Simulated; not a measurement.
# As2S3 (As2S3, deposited cell): the cost of one run

Program: an electronic-structure code. Level of theory: DFT LDA, scalar-relativistic, plane waves, PAW. These are calculated values, not measurements.

### 1 The structure to begin with

The structure is monoclinic, space group P2_1/c (No. 14). Conventional cell: a = 4.256 Å, b = 9.577 Å, c = 12.191 Å, α = 90.00°, β = 109.75°, γ = 90.00°. Around As (site symmetry 1) lie 3 S at 2.27 to 2.29 Å. As (site symmetry 1) has 3 S at 2.24 to 2.31 Å in its first shell of neighbours. Around S (site symmetry 1) lie 2 As at 2.24 to 2.29 Å. Around S (site symmetry 1) lie 2 As at 2.27 to 2.29 Å. S (site symmetry 1) is surrounded by 2 As at 2.29 to 2.31 Å.

As a file:

```cif
data_structure
_symmetry_space_group_name_H-M 'P 1'
_symmetry_Int_Tables_number 1
_cell_length_a 4.2560
_cell_length_b 9.5770
_cell_length_c 12.1914
_cell_angle_alpha 90.000
_cell_angle_beta 109.751
_cell_angle_gamma 90.000
_cell_volume 467.68
loop_
_atom_site_label
_atom_site_type_symbol
_atom_site_fract_x
_atom_site_fract_y
_atom_site_fract_z
_atom_site_occupancy
As1 As 0.40195 0.19171 0.26469 1
As2 As 0.59805 0.69171 0.23531 1
As3 As 0.59805 0.80829 0.73531 1
As4 As 0.40195 0.30829 0.76469 1
As5 As 0.12605 0.32122 0.48677 1
As6 As 0.87395 0.82122 0.01323 1
As7 As 0.87395 0.67878 0.51323 1
As8 As 0.12605 0.17878 0.98677 1
S1 S 0.89340 0.12128 0.40151 1
S2 S 0.10660 0.62128 0.09849 1
S3 S 0.10660 0.87872 0.59849 1
S4 S 0.89340 0.37872 0.90151 1
S5 S 0.33728 0.39723 0.34738 1
S6 S 0.66272 0.89723 0.15262 1
S7 S 0.66272 0.60277 0.65262 1
S8 S 0.33728 0.10277 0.84738 1
S9 S 0.56338 0.29354 0.12234 1
S10 S 0.43662 0.79354 0.37766 1
S11 S 0.43662 0.70646 0.87766 1
S12 S 0.56338 0.20646 0.62234 1
```

The structure rests on an entry of the Crystallography Open Database; cell or positions may have been set otherwise for this series.

### 2 Cell and atoms relaxed at 0 GPa

input.yaml

```yaml
crystal:
  lattice:
    - [4.256, 0.0, 0.0]
    - [0.0, 9.577, 0.0]
    - [-4.1198151556, 0.0, 11.4741918534]
  atoms:
    - { symbol: As, position: [0.40195, 0.19171, 0.26469] }
    - { symbol: As, position: [0.59805, 0.69171, 0.23531] }
    - { symbol: As, position: [0.59805, 0.80829, 0.73531] }
    - { symbol: As, position: [0.40195, 0.30829, 0.76469] }
    - { symbol: As, position: [0.12605, 0.32122, 0.48677] }
    - { symbol: As, position: [0.87395, 0.82122, 0.01323] }
    - { symbol: As, position: [0.87395, 0.67878, 0.51323] }
    - { symbol: As, position: [0.12605, 0.17878, 0.98677] }
    - { symbol: S, position: [0.8934, 0.12128, 0.40151] }
    - { symbol: S, position: [0.1066, 0.62128, 0.09849] }
    - { symbol: S, position: [0.1066, 0.87872, 0.59849] }
    - { symbol: S, position: [0.8934, 0.37872, 0.90151] }
    - { symbol: S, position: [0.33728, 0.39723, 0.34738] }
    - { symbol: S, position: [0.66272, 0.89723, 0.15262] }
    - { symbol: S, position: [0.66272, 0.60277, 0.65262] }
    - { symbol: S, position: [0.33728, 0.10277, 0.84738] }
    - { symbol: S, position: [0.56338, 0.29354, 0.12234] }
    - { symbol: S, position: [0.43662, 0.79354, 0.37766] }
    - { symbol: S, position: [0.43662, 0.70646, 0.87766] }
    - { symbol: S, position: [0.56338, 0.20646, 0.62234] }
scf:
  occupations: { method: fixed }
output:
  forces: true
  stress: true
  eigenvalues: true
  write_density: true
  write_potential: true
  elf: true
  volumetric_format: npy
hamiltonian:
  xc: lda
basis:
  ecutwfc: 420
kpoints:
  mp_grid: { grid: [4, 4, 5] }
relax:
  f_tol: 0.003
  max_steps: 60
  cell: { stress_tol: 0.02, p_target: 0 }
```

Command:

```bash
$ dft run input.yaml --threads 8 --pin off --max-ram 28672MiB --backend cpu --events-out ev --progress --plain --runs-dir out
```

What time and memory should one allow on 8 threads of Arm Neoverse V2, shared host?

About 2.6 min, with a peak of 3.1 GiB.
